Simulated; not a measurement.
# CH₆GeOTe: two torsions, part 2 of 2

How does the energy of CH₆GeOTe, SMILES [CH3][GeH]([OH])[TeH] change over two coordinates at once? A grid of runs gives the map.

RKS PBE0-D4/def2-SVP.

## (4) Grid point (84°, 84°)

input.yaml

```yaml
crystal:
  periodic: [false, false, false]
  atoms:
    - { symbol: C, position_ang: [-0.897759, 1.141681, 0.110772] }
    - { symbol: Ge, position_ang: [0.022859, -0.430328, -0.542207] }
    - { symbol: O, position_ang: [1.660851, 0.145302, -0.945046] }
    - { symbol: Te, position_ang: [0.130435, -2.319532, 1.197386] }
    - { symbol: H, position_ang: [-0.40415, 1.506087, 1.022315] }
    - { symbol: H, position_ang: [-1.945997, 0.904085, 0.337856] }
    - { symbol: H, position_ang: [-0.858075, 1.93101, -0.654442] }
    - { symbol: H, position_ang: [-0.64464, -1.080498, -1.775094] }
    - { symbol: H, position_ang: [2.242345, 0.164323, -0.17689] }
    - { symbol: H, position_ang: [-1.389078, -2.842525, 0.760507] }
basis:
  gaussian: { orbitals: def2-SVP }
hamiltonian:
  xc: pbe0
  dispersion: d4
output:
  forces: true
```

Command:

```sh
$ dft run input.yaml --threads 1 --pin off --max-ram 2560MiB --backend cpu --events-out ev --progress --plain --runs-dir out
```

Output:

```text
Warning: RAYON_NUM_THREADS=1 ignored (pool sized by the plan → 1); use --threads N
Engine: dft, aarch64-unknown-linux-gnu
Functional definition: PBE0
  parameter a = 0.25
  parameter kappa = 0.804
  parameter beta = 0.06672455060314922
  exchange = (1 - a)*pbe_x(kappa = kappa, mu = beta*pi^2/3) + a*exact_x
  correlation = pbe_c(beta = beta)
1233 factors; integrals over basis functions are off by at most 1.2e-3 eV
mean field evaluation 1: about -66967.0245 eV, gradient 6.1e1 eV
mean field evaluation 2: about -66955.8981 eV, gradient 9.5e1 eV
mean field evaluation 4: about -66974.3977 eV, gradient 4.5e0 eV
mean field evaluation 8: about -66974.5527 eV, gradient 2.2e-1 eV
mean field evaluation 16: about -66974.5528 eV, gradient 8.0e-5 eV
mean field -66974.55282629 eV, -2461.2694193836 hartree, gradient 2.0e-5 eV, S^2 0.000000; 0 other end points of the search recorded, 0 dependent functions left out
the calculation of the forces begins
reference -66974.55285356 eV, -2461.2694203861 hartree; 38, 38 occupied and 78, 78 virtual orbitals, 1233 factors
Total energy: -66974.75449127 eV, -2461.2768304351 hartree
Atom 0 at    -0.897759     1.141681     0.110772 Å, force    -0.214354    -0.006143     0.036915 eV/Å
Atom 1 at     0.022859    -0.430328    -0.542207 Å, force    -0.163724     0.060885    -0.052129 eV/Å
Atom 2 at     1.660851     0.145302    -0.945046 Å, force     0.116492    -0.275564    -0.081353 eV/Å
Atom 3 at     0.130435    -2.319532     1.197386 Å, force     0.098544    -0.103702     0.210409 eV/Å
Atom 4 at    -0.404150     1.506087     1.022315 Å, force    -0.019933    -0.009347     0.026980 eV/Å
Atom 5 at    -1.945997     0.904085     0.337856 Å, force    -0.045592     0.066473     0.050403 eV/Å
Atom 6 at    -0.858075     1.931010    -0.654442 Å, force    -0.007010    -0.007943    -0.021555 eV/Å
Atom 7 at    -0.644640    -1.080498    -1.775094 Å, force     0.205091     0.214390    -0.053914 eV/Å
Atom 8 at     2.242345     0.164323    -0.176890 Å, force     0.009945     0.015661    -0.074766 eV/Å
Atom 9 at    -1.389078    -2.842525     0.760507 Å, force     0.020541     0.045288    -0.040989 eV/Å
Dipole moment:    -0.162626     0.196490     0.155877 e Å
```

It took 8.9 s on 1 thread of Arm Neoverse V1, shared host; peak memory 0.28 GiB.

On the map this point reads 4.20 kcal/mol.

## (5) The run at (84°, 60°)

input.yaml, as its differences from that of step 4:

```diff
@@ -12,3 +12,3 @@
     - { symbol: H, position_ang: [2.242345, 0.164323, -0.17689] }
-    - { symbol: H, position_ang: [-1.389078, -2.842525, 0.760507] }
+    - { symbol: H, position_ang: [-1.532188, -2.388063, 1.262905] }
 basis:
```

Command:

```sh
$ dft run input.yaml --threads 1 --pin off --max-ram 2560MiB --backend cpu --events-out ev --progress --plain --runs-dir out
```

Output:

```text
Warning: RAYON_NUM_THREADS=1 ignored (pool sized by the plan → 1); use --threads N
[... 7 set-up lines as earlier in the session ...]
1235 factors; integrals over basis functions are off by at most 1.2e-3 eV
mean field evaluation 1: about -66967.0400 eV, gradient 6.1e1 eV
mean field evaluation 2: about -66955.9873 eV, gradient 9.5e1 eV
mean field evaluation 4: about -66974.4016 eV, gradient 4.5e0 eV
mean field evaluation 8: about -66974.5562 eV, gradient 2.2e-1 eV
mean field evaluation 16: about -66974.5564 eV, gradient 7.8e-5 eV
mean field -66974.55636378 eV, -2461.2695493841 hartree, gradient 1.9e-5 eV, S^2 0.000000; 0 other end points of the search recorded, 0 dependent functions left out
the calculation of the forces begins
reference -66974.55639098 eV, -2461.2695503837 hartree; 38, 38 occupied and 78, 78 virtual orbitals, 1235 factors
Total energy: -66974.75855541 eV, -2461.2769797895 hartree
Atom 0 at    -0.897759     1.141681     0.110772 Å, force    -0.234443    -0.032321     0.075325 eV/Å
Atom 1 at     0.022859    -0.430328    -0.542207 Å, force    -0.180411     0.098078    -0.063920 eV/Å
Atom 2 at     1.660851     0.145302    -0.945046 Å, force     0.117421    -0.344122    -0.098753 eV/Å
Atom 3 at     0.130435    -2.319532     1.197386 Å, force     0.158424    -0.111982     0.212234 eV/Å
Atom 4 at    -0.404150     1.506087     1.022315 Å, force    -0.015228    -0.014840     0.023058 eV/Å
Atom 5 at    -1.945997     0.904085     0.337856 Å, force    -0.059177     0.083101     0.045675 eV/Å
Atom 6 at    -0.858075     1.931010    -0.654442 Å, force    -0.009474    -0.021527    -0.030347 eV/Å
Atom 7 at    -0.644640    -1.080498    -1.775094 Å, force     0.223879     0.252566    -0.088760 eV/Å
Atom 8 at     2.242345     0.164323    -0.176890 Å, force    -0.003259     0.029522    -0.044126 eV/Å
Atom 9 at    -1.532188    -2.388063     1.262905 Å, force     0.002268     0.061525    -0.030386 eV/Å
Dipole moment:    -0.163288     0.213111     0.168558 e Å
```

Run time: 8.6 s. Hardware: 1 thread of Arm Neoverse V1, shared host; peak memory 0.28 GiB.

Energy on the map's scale: 4.11 kcal/mol.

## (6) Grid point (−180°, −60°)

input.yaml, as its differences from that of step 5:

```diff
@@ -11,4 +11,4 @@
     - { symbol: H, position_ang: [-0.64464, -1.080498, -1.775094] }
-    - { symbol: H, position_ang: [2.242345, 0.164323, -0.17689] }
-    - { symbol: H, position_ang: [-1.532188, -2.388063, 1.262905] }
+    - { symbol: H, position_ang: [2.223543, -0.558588, -1.286333] }
+    - { symbol: H, position_ang: [0.964862, -1.336109, 2.250912] }
 basis:
```

Command:

```sh
$ dft run input.yaml --threads 1 --pin off --max-ram 2560MiB --backend cpu --events-out ev --progress --plain --runs-dir out
```

Output:

```text
Warning: RAYON_NUM_THREADS=1 ignored (pool sized by the plan → 1); use --threads N
[... 7 set-up lines as earlier in the session ...]
1234 factors; integrals over basis functions are off by at most 1.2e-3 eV
mean field evaluation 1: about -66967.1177 eV, gradient 6.2e1 eV
mean field evaluation 2: about -66953.1730 eV, gradient 1.0e2 eV
mean field evaluation 4: about -66974.5673 eV, gradient 4.8e0 eV
mean field evaluation 8: about -66974.7281 eV, gradient 3.2e-1 eV
mean field evaluation 16: about -66974.7284 eV, gradient 6.6e-5 eV
mean field -66974.72839858 eV, -2461.2758715465 hartree, gradient 2.8e-5 eV, S^2 0.000000; 0 other end points of the search recorded, 0 dependent functions left out
the calculation of the forces begins
reference -66974.72842613 eV, -2461.2758725589 hartree; 38, 38 occupied and 78, 78 virtual orbitals, 1234 factors
Total energy: -66974.93011042 eV, -2461.2832843197 hartree
Atom 0 at    -0.897759     1.141681     0.110772 Å, force     0.025805     0.018687    -0.010683 eV/Å
Atom 1 at     0.022859    -0.430328    -0.542207 Å, force     0.007889     0.001617     0.008496 eV/Å
Atom 2 at     1.660851     0.145302    -0.945046 Å, force    -0.030730     0.006800    -0.042374 eV/Å
Atom 3 at     0.130435    -2.319532     1.197386 Å, force     0.016355    -0.025394     0.002704 eV/Å
Atom 4 at    -0.404150     1.506087     1.022315 Å, force    -0.006345    -0.001621     0.005614 eV/Å
Atom 5 at    -1.945997     0.904085     0.337856 Å, force     0.005671    -0.009258     0.008176 eV/Å
Atom 6 at    -0.858075     1.931010    -0.654442 Å, force    -0.001456     0.001005     0.000087 eV/Å
Atom 7 at    -0.644640    -1.080498    -1.775094 Å, force    -0.016321     0.002819    -0.009266 eV/Å
Atom 8 at     2.223543    -0.558588    -1.286333 Å, force     0.017031    -0.003120     0.037296 eV/Å
Atom 9 at     0.964862    -1.336109     2.250912 Å, force    -0.017900     0.008464    -0.000049 eV/Å
Dipole moment:    -0.102339     0.050193    -0.114037 e Å
```

Run time: 7.6 s. Hardware: 1 thread of Arm Neoverse V1, shared host; peak memory 0.28 GiB.

That is 0.15 kcal/mol from the zero.

## (7) The map

225 points were computed. Energies in kcal/mol, from the relaxed molecule at the same level:

```
dihedral C1–Ge2–Te4–H10 (°) ↓, dihedral C1–Ge2–O3–H9 (°) →  −180  −156  −132  −108   −84   −60   −36   −12    12    36    60    84   108   132   156
                                                       156  0.99  1.64  2.57  3.43  3.97  4.18  4.12  3.91  3.62  3.29  2.89  2.34  1.70  1.12  0.83
                                                       132  0.78  1.52  2.63  3.63  4.20  4.31  4.14  3.89  3.71  3.61  3.45  3.02  2.23  1.31  0.71
                                                       108  0.97  1.60  2.75  3.89  4.57  4.69  4.42  4.06  3.85  3.86  3.95  3.80  3.15  2.09  1.17
                                                        84  1.52  1.89  2.90  4.05  4.86  5.10  4.84  4.37  4.01  3.92  4.08  4.20  3.91  3.03  2.00
                                                        60  2.28  2.40  3.15  4.17  5.02  5.42  5.30  4.82  4.27  3.95  3.93  4.11  4.14  3.68  2.85
                                                        36  2.76  2.81  3.37  4.20  4.98  5.47  5.50  5.11  4.50  3.95  3.65  3.62  3.72  3.61  3.16
                                                        12  2.44  2.66  3.22  3.94  4.60  5.04  5.15  4.88  4.35  3.74  3.23  2.91  2.78  2.70  2.54
                                                       −12  1.40  1.89  2.64  3.40  3.98  4.30  4.35  4.16  3.78  3.29  2.77  2.25  1.78  1.43  1.28
                                                       −36  0.38  1.05  2.03  2.94  3.53  3.75  3.69  3.49  3.22  2.92  2.55  2.03  1.33  0.63  0.24
                                                       −60  0.15  0.83  1.92  2.98  3.64  3.84  3.70  3.43  3.19  3.03  2.87  2.50  1.80  0.86  0.18
                                                       −84  0.88  1.41  2.46  3.56  4.30  4.54  4.37  4.03  3.75  3.64  3.64  3.51  2.99  2.05  1.16
                                                      −108  2.06  2.34  3.21  4.24  5.02  5.33  5.19  4.79  4.39  4.19  4.21  4.29  4.10  3.41  2.52
                                                      −132  2.73  2.89  3.58  4.47  5.21  5.59  5.52  5.11  4.59  4.19  4.02  4.05  4.06  3.75  3.15
                                                      −156  2.41  2.67  3.32  4.12  4.79  5.16  5.15  4.80  4.26  3.72  3.33  3.12  3.03  2.88  2.58
                                                      −180  1.61  2.06  2.82  3.61  4.20  4.51  4.51  4.24  3.80  3.29  2.80  2.36  2.00  1.73  1.55
```

The largest force on an atom (eV/Å) at each point:

| dihedral C1–Ge2–Te4–H10 (°) ↓, dihedral C1–Ge2–O3–H9 (°) → | −180 | −156 | −132 | −108 | −84 | −60 | −36 | −12 | 12 | 36 | 60 | 84 | 108 | 132 | 156 |
| --- | --- | --- | --- | --- | --- | --- | --- | --- | --- | --- | --- | --- | --- | --- | --- |
| 156 | 0.15 | 0.21 | 0.23 | 0.29 | 0.35 | 0.37 | 0.35 | 0.31 | 0.33 | 0.38 | 0.39 | 0.34 | 0.29 | 0.20 | 0.16 |
| 132 | 0.15 | 0.17 | 0.20 | 0.21 | 0.28 | 0.37 | 0.36 | 0.29 | 0.28 | 0.33 | 0.34 | 0.30 | 0.22 | 0.15 | 0.16 |
| 108 | 0.17 | 0.15 | 0.16 | 0.16 | 0.29 | 0.41 | 0.40 | 0.32 | 0.28 | 0.30 | 0.33 | 0.28 | 0.19 | 0.20 | 0.19 |
| 84 | 0.25 | 0.24 | 0.24 | 0.26 | 0.33 | 0.45 | 0.45 | 0.38 | 0.33 | 0.34 | 0.35 | 0.31 | 0.27 | 0.27 | 0.26 |
| 60 | 0.32 | 0.30 | 0.29 | 0.31 | 0.36 | 0.48 | 0.48 | 0.41 | 0.37 | 0.39 | 0.41 | 0.38 | 0.33 | 0.31 | 0.32 |
| 36 | 0.28 | 0.26 | 0.25 | 0.25 | 0.36 | 0.46 | 0.45 | 0.40 | 0.39 | 0.42 | 0.43 | 0.39 | 0.33 | 0.28 | 0.28 |
| 12 | 0.20 | 0.21 | 0.23 | 0.29 | 0.35 | 0.42 | 0.41 | 0.36 | 0.38 | 0.43 | 0.44 | 0.39 | 0.30 | 0.22 | 0.19 |
| −12 | 0.15 | 0.20 | 0.23 | 0.29 | 0.35 | 0.38 | 0.37 | 0.33 | 0.36 | 0.41 | 0.42 | 0.35 | 0.29 | 0.20 | 0.12 |
| −36 | 0.10 | 0.20 | 0.23 | 0.25 | 0.31 | 0.37 | 0.36 | 0.31 | 0.33 | 0.38 | 0.39 | 0.31 | 0.26 | 0.16 | 0.06 |
| −60 | 0.05 | 0.17 | 0.20 | 0.20 | 0.27 | 0.38 | 0.37 | 0.32 | 0.31 | 0.35 | 0.36 | 0.28 | 0.21 | 0.12 | 0.07 |
| −84 | 0.14 | 0.12 | 0.15 | 0.17 | 0.29 | 0.41 | 0.41 | 0.35 | 0.32 | 0.35 | 0.35 | 0.29 | 0.20 | 0.18 | 0.14 |
| −108 | 0.23 | 0.22 | 0.19 | 0.18 | 0.32 | 0.44 | 0.44 | 0.38 | 0.35 | 0.37 | 0.38 | 0.32 | 0.25 | 0.22 | 0.22 |
| −132 | 0.28 | 0.27 | 0.23 | 0.24 | 0.33 | 0.44 | 0.43 | 0.38 | 0.36 | 0.39 | 0.40 | 0.36 | 0.29 | 0.28 | 0.28 |
| −156 | 0.29 | 0.27 | 0.24 | 0.31 | 0.37 | 0.41 | 0.40 | 0.36 | 0.36 | 0.40 | 0.43 | 0.38 | 0.32 | 0.29 | 0.30 |
| −180 | 0.23 | 0.22 | 0.25 | 0.34 | 0.39 | 0.39 | 0.37 | 0.33 | 0.35 | 0.41 | 0.41 | 0.39 | 0.34 | 0.25 | 0.23 |


## (8) Outcome

What follows sums up all 2 parts.

| quantity | value |
| --- | --- |
| lowest point | (−180°, −60°), 0.15 kcal/mol |
| highest computed point | (−60°, −132°), 5.44 kcal/mol above the lowest |
| largest force on an atom (eV/Å) | 0.05 at (−180°, −60°) to 0.48 at (−60°, 60°); 0.05 at the lowest point |
| time for the whole task | 34 min on 1 thread, shared host |

The lowest computed point is at (−180°, −60°), 0.15 kcal/mol from the relaxed molecule at the same level. There is a further well near (156°, 132°) (0.56 kcal/mol above the lowest at that grid point). The highest computed point, (−60°, −132°), lies 5.44 kcal/mol above the lowest. On the interpolated surface the easiest way out of the lowest well to the well at (156°, 132°) passes a barrier of about 2.7 kcal/mol. Round the minimum the valley is somewhat tilted: raising dihedral C1–Ge2–O3–H9 shifts the best value of dihedral C1–Ge2–Te4–H10 downwards (coupling k₁₂/√(k₁₁k₂₂) about 0.2).
